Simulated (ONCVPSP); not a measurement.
**Cobalt: generating and testing an ONCV potential**

Do these settings give a usable potential? It is generated, then checked for transferability, scattering, ghosts and hardness.

Program: ONCVPSP 4.0.1.1 (patched build). Reference atom: PBEsol, scalar-relativistic, spherical and spin-unpolarised. All values are calculated.

## 1. The atom and the settings

The settings as typed:

```
element                 : cobalt (Co, Z = 27)
type                    : optimised norm-conserving Vanderbilt (ONCV)
frozen core             : [Ne]
valence charge          : 17
reference configuration : 3s2 3p6 3d7.5 4s1.5
partial waves           : 3s+4s: rc 1.35 bohr, ncon 4, nbas 8, qcut 10.4 1/bohr, 2 projectors; 3p: rc 1.15 bohr, ncon 4, nbas 8, qcut 16.3 1/bohr, 1 projector; 3d: rc 1.55 bohr, ncon 5, nbas 10, qcut 13.2 1/bohr, 1 projector
local potential         : polynomial inside 1.10 bohr (lpopt 5, dvloc0 6 Ha)
core correction         : Teter function, fcfact 1.5, rcfact 1.4
```

An earlier all-electron run gives the scale for the radii.

All-electron outer shells of the reference configuration (PBEsol, scalar-relativistic, ld1.x):

```csv
shell,level (eV),outermost node (bohr),outermost maximum (bohr)
2p,-766.58,–,0.17
3s,-99.54,0.31,0.67
3p,-62.99,0.28,0.68
3d,-6.07,–,0.67
4s,-4.90,0.96,2.38
4p,-0.99,1.06,3.42
```

## 2. The generation run

Contents of Co.dat:

```
# ATOM AND REFERENCE CONFIGURATION
# atsym  z   nc   nv     iexc    psfile
  Co 27.00    3    4  -116133      upf
#
#   n    l    f
    1    0    2.00
    2    0    2.00
    2    1    6.00
    3    0    2.00
    3    1    6.00
    3    2    7.50
    4    0    1.50
#
# PSEUDOPOTENTIAL AND OPTIMIZATION
# lmax
    2
#
#   l,   rc,      ep,       ncon, nbas, qcut
    0    1.35    0.00    4    8   10.40
    1    1.15    0.00    4    8   16.30
    2    1.55    0.00    5   10   13.20
#
# LOCAL POTENTIAL
# lloc, lpopt,  rc(5),   dvloc0
    4    5    1.10    6.00
#
# VANDERBILT-KLEINMAN-BYLANDER PROJECTORs
# l, nproj, debl
    0    2    3.40
    1    1    3.20
    2    1    1.00
#
# MODEL CORE CHARGE
# icmod, fcfact, rcfact
    3    1.50    1.40
#
# LOG DERIVATIVE ANALYSIS
# epsh1, epsh2, depsh
   -5.00    5.00    0.04
#
# OUTPUT GRID
# rlmax, drl
    6.00    0.01
#
# TEST CONFIGURATIONS
# ncnf
    4
# nvcnf
#   n    l    f
    4
    3    0    2.00
    3    1    6.00
    3    2    7.00
    4    0    2.00
#
    4
    3    0    2.00
    3    1    6.00
    3    2    7.00
    4    0    1.00
#
    4
    3    0    2.00
    3    1    6.00
    3    2    7.00
    4    0    0.00
#
    5
    3    0    2.00
    3    1    6.00
    3    2    6.00
    4    0    2.00
    4    1    1.00
#
```

The run is started by

```bash
$ oncvpsp.x < Co.dat > Co.out
```

Output in Co.out (without the consistency checks and plot data):

```text
ONCVPSP  (Optimized Norm-Conservinng Vanderbilt PSeudopotential)
scalar-relativistic version 4.0.1.1, modified

#   n    l    f        energy (Ha)
    1    0    2.00    -2.7866909E+02
    2    0    2.00    -3.2896931E+01
    2    1    6.00    -2.8171345E+01
    3    0    2.00    -3.6581896E+00
    3    1    6.00    -2.3148988E+00
    3    2    7.50    -2.2307412E-01
    4    0    1.50    -1.8026508E-01

Reference configufation results
  iterations    33
  all-electron total energy (Ha)   -1.39193744D+03

Begin loop to  construct optimized pseudo wave functions
and semi-local pseudopoentials for all angular momenta

Calculating optimized projector #   1

 for l=   0

    Fraction of norm inside rc  0.957244
    Optimizing pswf for qcut=  10.41 a_B^-1,  ecut=  54.17 Ha
    Residual kinetic energy error=  9.21D-08 Ha

    Energy error per electron        Cutoff
         Ha          eV             Ha
         0.01000     0.27211       21.94
         0.00100     0.02721       32.23
         0.00010     0.00272       39.52
         0.00001     0.00027       45.18

Calculating optimized projector #   2

 for l=   0

    Fraction of norm inside rc  0.041490
    Optimizing pswf for qcut=  10.41 a_B^-1,  ecut=  54.17 Ha
    Residual kinetic energy error=  1.12D-07 Ha

    Energy error per electron        Cutoff
         Ha          eV             Ha
         0.01000     0.27211        7.78
         0.00100     0.02721       26.46
         0.00010     0.00272       36.69
         0.00001     0.00027       43.69

Calculating optimized projector #   1

 for l=   1

    Fraction of norm inside rc  0.847136
    Optimizing pswf for qcut=  16.31 a_B^-1,  ecut= 133.03 Ha
    Residual kinetic energy error=  9.11D-09 Ha

    Energy error per electron        Cutoff
         Ha          eV             Ha
         0.01000     0.27211       27.94
         0.00100     0.02721       57.48
         0.00010     0.00272       80.64
         0.00001     0.00027       96.75

Calculating optimized projector #   1

 for l=   2

    Fraction of norm inside rc  0.798541
    Optimizing pswf for qcut=  13.20 a_B^-1,  ecut=  87.14 Ha
    Residual kinetic energy error=  1.23D-06 Ha

    Energy error per electron        Cutoff
         Ha          eV             Ha
         0.01000     0.27211       46.23
         0.00100     0.02721       55.94
         0.00010     0.00272       64.19
         0.00001     0.00027       71.22

Construct Vanderbilt / Kleinmman-Bylander projectors

B matrix Hermiticity error, ll=   0
   1   2    3.3007E-04

  Orthonormal projector coefficients  5.8805E+00 -2.0167E+00

Model core correction analysis
  based on d2Exc/dn_idn_j

d2excae - all-electron derivatives

   -4.207128D-02   -3.907804D-02   -2.753814D-02   -1.764279D-03
   -3.907824D-02   -3.746591D-02   -2.722357D-02   -2.156740D-03
   -2.753855D-02   -2.722381D-02   -2.479715D-02   -7.604180D-03
   -1.764212D-03   -2.156555D-03   -7.601429D-03   -3.423498D-02

d2excps - pseudofunction derivatives with no core correction

   -4.979770D-02   -4.122660D-02   -2.904022D-02   -2.350708D-03
   -4.122764D-02   -3.942156D-02   -2.977375D-02   -2.307839D-03
   -2.904055D-02   -2.977397D-02   -2.626106D-02   -7.577345D-03
   -2.351046D-03   -2.307660D-03   -7.574595D-03   -3.426824D-02

rms 2nd derivative error    2.412944E-03

rmatch, rhocmatch    0.3967   48.0139

Teter function model core charge with specified parameters

d2excps - pseudofunction derivatives with core correction

   -4.251230D-02   -3.899771D-02   -2.835804D-02   -1.921294D-03
   -3.899779D-02   -3.792137D-02   -2.909627D-02   -2.183476D-03
   -2.835826D-02   -2.909645D-02   -2.588998D-02   -7.541676D-03
   -1.921224D-03   -2.183288D-03   -7.538923D-03   -3.424289D-02

rms 2nd derivative error    7.915828E-04

Pseudoatom total energy -143.883381

Diagnostic tests using Vanderbilt-Kleinman-Bylander pseudopotentials
  1 or more projectors used as specified by nproj input data

   l    rcore       rmatch      e in        delta e   norm test  slope test

   0   1.3521540   1.3932083  -3.6581896   0.0000055   1.0002217   1.0002045
   0   1.3521540   1.3932083  -0.1802651   0.0000040   1.0000355   1.0000288

   1   1.1504842   1.1854154  -2.3148988  -0.0000153   0.9999915   1.0000103

   2   1.5515998   1.5987097  -0.2230741  -0.0000015   0.9999983   1.0000067

 Testing for bound ghosts
   n   l    E NL Schr. Eq   E Basis Diag.   E Cutoff

   1   0       -3.658184       -3.658182    144.56
   2   0       -0.180261       -0.049541    144.56

   2   1       -2.314914       -2.314782    168.54

   3   2       -0.223076       -0.220624    184.19

 Testing for highly-localized positive-energy ghosts
       l    <radius>/rc     E Basis Diag.   E Cutoff

Test configuration 0

   n   l     f        eae           eps        diff
   1   0  2.0000 -278.66909452
   2   0  2.0000  -32.89693092
   2   1  6.0000  -28.17134545
   3   0  2.0000   -3.65818957   -3.65818403    5.54D-06
   3   1  6.0000   -2.31489876   -2.31491407   -1.53D-05
   3   2  7.5000   -0.22307412   -0.22307559   -1.47D-06
   4   0  1.5000   -0.18026508   -0.18026112    3.96D-06

    Total energies and differences
      AE_ref= -1.39193744D+03  AE_tst= -1.39193744D+03  dif=  0.00D+00
      PS_ref= -1.43883381D+02  PS_tst= -1.43883381D+02  dif= -2.39D-11
      PSP excitation error=  2.39D-11

Test configuration 1

   n   l     f        eae           eps        diff
   1   0  2.0000 -278.76397181
   2   0  2.0000  -33.00363803
   2   1  6.0000  -28.27691133
   3   0  2.0000   -3.75348965   -3.75454165   -1.05D-03
   3   1  6.0000   -2.40746673   -2.40851378   -1.05D-03
   3   2  7.0000   -0.30244096   -0.30244757   -6.61D-06
   4   0  2.0000   -0.20173199   -0.20182086   -8.89D-05

    Total energies and differences
      AE_ref= -1.39193744D+03  AE_tst= -1.39190198D+03  dif=  3.55D-02
      PS_ref= -1.43883381D+02  PS_tst= -1.43847943D+02  dif=  3.54D-02
      PSP excitation error=  2.24D-05

Test configuration 2

   n   l     f        eae           eps        diff
   1   0  2.0000 -279.09026526
   2   0  2.0000  -33.32272460
   2   1  6.0000  -28.59660549
   3   0  2.0000   -4.07783580   -4.07903802   -1.20D-03
   3   1  6.0000   -2.73232393   -2.73335560   -1.03D-03
   3   2  7.0000   -0.62431928   -0.62463339   -3.14D-04
   4   0  1.0000   -0.46887389   -0.46895322   -7.93D-05

    Total energies and differences
      AE_ref= -1.39193744D+03  AE_tst= -1.39156955D+03  dif=  3.68D-01
      PS_ref= -1.43883381D+02  PS_tst= -1.43515390D+02  dif=  3.68D-01
      PSP excitation error= -1.00D-04

Test configuration 3

   n   l     f        eae           eps        diff
   1   0  2.0000 -279.46978424
   2   0  2.0000  -33.69111342
   2   1  6.0000  -28.96592460
   3   0  2.0000   -4.45274465   -4.45450328   -1.76D-03
   3   1  6.0000   -3.10755214   -3.10878839   -1.24D-03
   3   2  7.0000   -0.99352301   -0.99440668   -8.84D-04

    Total energies and differences
      AE_ref= -1.39193744D+03  AE_tst= -1.39095592D+03  dif=  9.82D-01
      PS_ref= -1.43883381D+02  PS_tst= -1.42901654D+02  dif=  9.82D-01
      PSP excitation error= -2.07D-04

Test configuration 4

   n   l     f        eae           eps        diff
   1   0  2.0000 -279.06374479
   2   0  2.0000  -33.33132508
   2   1  6.0000  -28.60191768
   3   0  2.0000   -4.04516874   -4.05086550   -5.70D-03
   3   1  6.0000   -2.69214257   -2.69714674   -5.00D-03
   3   2  6.0000   -0.55795656   -0.55835257   -3.96D-04
   4   0  2.0000   -0.28646570   -0.28790515   -1.44D-03
   4   1  1.0000   -0.09625352   -0.09524607    1.01D-03

    Total energies and differences
      AE_ref= -1.39193744D+03  AE_tst= -1.39154583D+03  dif=  3.92D-01
      PS_ref= -1.43883381D+02  PS_tst= -1.43490444D+02  dif=  3.93D-01
      PSP excitation error= -1.33D-03
```

Run time: 3.7 s. Hardware: 1 thread of Intel Xeon Platinum 8488C, shared host.

All-electron and pseudo partial waves u(r) = r·R(r), from the program's wave files:

```
r (bohr)    3p AE   3p PS
   0.078  -0.4683  0.0403
   0.155  -0.6057  0.1536
   0.232  -0.3026  0.3262
   0.310   0.1548  0.5370
   0.388   0.5760  0.7530
   0.465   0.8848  0.9409
   0.542   1.0774  1.0798
   0.620   1.1711  1.1591
   0.698   1.1877  1.1776
   0.775   1.1529  1.1474
   0.852   1.0861  1.0839
   0.930   1.0002  0.9995
   1.008   0.9064  0.9062
   1.085   0.8126  0.8126
   1.162   0.7218  0.7218
   1.240   0.6356  0.6356
   1.318   0.5564  0.5564
   1.395   0.4856  0.4856
   1.472   0.4223  0.4223
   1.550   0.3653  0.3653
   1.628   0.3153  0.3153
   1.705   0.2720  0.2720
   1.782   0.2343  0.2343
   1.860   0.2011  0.2011
   1.938   0.1723  0.1723
   2.015   0.1479  0.1479
```

Densities times 4π (e/bohr³); a dash where the program caps the true core:

```
r (bohr)  pseudo valence  true core  model core
   0.078           14.01          –       67.65
   0.232              27          –       41.08
   0.388           46.27      55.34       14.15
   0.542           51.71      4.508       2.439
   0.698           39.11     0.3339      0.1226
   0.852           22.85    0.02511   0.0002747
   1.008           11.79    0.00185   0.0005975
   1.162            6.11  0.0001436   4.021e-05
   1.318           3.299  1.099e-05   1.683e-05
   1.472           1.908  8.807e-07   6.356e-06
   1.628           1.166      1e-07   5.913e-07
   1.782          0.7629          0           0
   1.938          0.5244          0           0
```

## 3. Transferability, from the output's test configurations

Energies count from the reference configuration 3s2 3p6 3d7.5 4s1.5; the error is all-electron less pseudo.

| valence configuration | charge | ΔE all-electron (eV) | error AE − PS (meV) |
| --- | --- | --- | --- |
| 3s2 3p6 3d7 4s2 | 0 | 0.965 | +0.6 |
| 3s2 3p6 3d7 4s1 | +1 | 10.011 | -2.7 |
| 3s2 3p6 3d7 4s0 | +2 | 26.709 | -5.6 |
| 3s2 3p6 3d6 4s2 4p1 | 0 | 10.656 | -36 |

## 4. Does it scatter like the atom?

Taken from the files of the generation run. The phase is arctan(r·R′/R) of the radial function R, unwrapped, with energies in Ha. A pole is an energy at which the radial function vanishes at the test radius. The pseudo phase is shifted by a multiple of π to meet the all-electron one at the reference energy. Levels narrower than the energy grid can be missing from the poles. The last column is the largest difference on the grid between −0.5 and +0.5 Ha.

| channel | radius (bohr) | reference (Ha) | poles AE | poles PS | window around the reference with phases within 0.05 rad (Ha) | largest difference near zero (rad) |
| --- | --- | --- | --- | --- | --- | --- |
| s | 1.37 | -0.18 | -3.18 | -3.18 | the whole range | 0.000 |
| p | 1.16 | -2.31 | -0.88 | -0.85 | below 2.6 | 0.009 |
| d | 1.57 | -0.22 | 0.28 | 0.29 | below 1.3 | 0.007 |

Phases (rad) along the scan:

```
E (Ha)    p AE    p PS    d AE    d PS
 -4.96   0.892   0.899   1.321   1.322
 -4.48   0.711   0.722   1.305   1.306
 -4.00   0.388   0.401   1.285   1.286
 -3.52  -0.160  -0.148   1.260   1.262
 -3.04  -0.745  -0.741   1.228   1.230
 -2.56  -1.114  -1.114   1.183   1.185
 -2.08  -1.321  -1.321   1.115   1.119
 -1.60  -1.448  -1.447   0.998   1.004
 -1.12  -1.536  -1.533   0.732   0.743
 -0.64  -1.602  -1.598  -0.146  -0.134
 -0.16  -1.658  -1.651  -1.231  -1.230
  0.32  -1.708  -1.699  -1.593  -1.586
  0.80  -1.756  -1.743  -1.785  -1.766
  1.28  -1.806  -1.788  -1.966  -1.920
  1.76  -1.861  -1.836  -2.232  -2.117
  2.24  -1.926  -1.890  -2.742  -2.444
  2.72  -2.006  -1.954  -3.519  -3.023
  3.20  -2.110  -2.033  -4.042  -3.678
  3.68  -2.255  -2.135  -4.294  -4.074
  4.16  -2.467  -2.277  -4.430  -4.282
  4.64  -2.775  -2.477  -4.515  -4.403
```

## 5. Plane-wave cutoff and ghosts

From the same output: the cutoffs (Ha) at which the residual kinetic energy of the hardest occupied pseudo-wave falls to 1 and 0.1 mHa per electron are 57 Ha and 81 Ha.

The program's own ghost test: no bound ghost flagged; no localised positive-energy state flagged.

Cutoff (Ha) at which the first wave of each channel reaches a given error (Ha per electron):

```
  error     s     p     d
1.0e-02  21.9  27.9  46.2
3.2e-03  27.7  32.5  51.5
1.0e-03  32.2  57.5  55.9
3.2e-04  36.4  70.6  60.4
1.0e-04  39.5  80.6  64.2
3.2e-05  42.4  89.2  67.9
1.0e-05  45.2  96.8  71.2
```

## 6. Outcome

| quantity | value |
| --- | --- |
| cutoffs for 1 and 0.1 mHa per electron, occupied waves | 57 Ha and 81 Ha |
| bound ghosts | none found |
| GHOST(+) flags | none at low energy |
| largest test error (AE − PS) | -36 meV, for 3s2 3p6 3d6 4s2 4p1 |
| largest phase difference near zero energy, channels read | 0.009 rad |
| rms error of d²Exc/dn², without and with the model core | 2.41 and 0.79 mHa |

By total energies transferability is fair: the largest error is 36 meV on 10.7 eV, for 3s2 3p6 3d6 4s2 4p1. The potential is hard: the looser tolerance needs 57 Ha. No bound ghost shows below the valence levels. Near zero energy the phases of the channels with partial waves agree within 0.009 rad. These are tests on the free atom; a crystal test is still owed.
